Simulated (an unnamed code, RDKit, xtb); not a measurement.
**C4H8BN3: ranking a sample of isomers**

A sample of isomers of C4H8BN3 is drawn. Aim: find which of them has the lowest free energy at 298.15 K, then its properties. The sample is small against all isomers, and the most stable one of this formula need not be in it.

The funnel: GFN2-xTB relaxations, single points with a density functional, relaxations at B3LYP/def2-SVP, harmonic vibrations (at GFN2-xTB), and a last energy at a higher level. All values are calculated.

## (1) Drawing up candidates

Isomers were taken from a list of plausible structures; this is a sample, not all of them. That gives 10 candidates.

| label | SMILES | spin |
| --- | --- | --- |
| c061 | C[C@@H](C#N)[B@H-]([NH3+])C#N | singlet |
| c155 | C=C/C(C=N)=N\BN | singlet |
| c295 | N#CB(N)NC1CC1 | singlet |
| c331 | N#CC1(B(N)N)CC1 | singlet |
| c347 | C[C@@H](C#N)[B@@H-]([NH3+])C#N | singlet |
| c436 | N#C[C@@H]1CNB(N)C1 | singlet |
| c616 | C=C/C(C=N)=N/BN | singlet |
| c769 | C=C(C#N)CNBN | singlet |
| c841 | CN[BH2-][N+]#CCC#N | singlet |
| c905 | C=CCNB(N)C#N | singlet |

Candidates are built by distance geometry, with a force field where one applies, in up to four conformers (letters a to d).

**Question.** With final energies at CCSD(T)/def2-SVP + MP2/def2-TZVPP - MP2/def2-SVP, which structure will this search put lowest in free energy, and by what margin?

| quantity | value |
| --- | --- |
| lowest structure found | N#C[C@@H]1CNB(N)C1, singlet |
| next finalist | C=CCNB(N)C#N, singlet, 8.0 kcal/mol higher in G |
| share at equilibrium, among the finalists | 100.0 % |

The lowest structure found is `N#C[C@@H]1CNB(N)C1`. Among the finalists first place is clear (8.0 kcal/mol); structures outside the list aren't covered. GFN2-xTB, HF/STO-3G, r2SCAN-D4/def2-SVP, B3LYP/def2-SVP, HF/def2-SVP and MP2/def2-SVP already put its bonding pattern lowest among the structures in one piece. 3 minima inside the window were never screened. Lowest found is not proven lowest: the search is finite, and each finalist counts with one conformer. Only 10 drawn patterns were tried, so whole families of isomers are missing, and the result ranks this sample alone.

One program was a development build of the unnamed code.
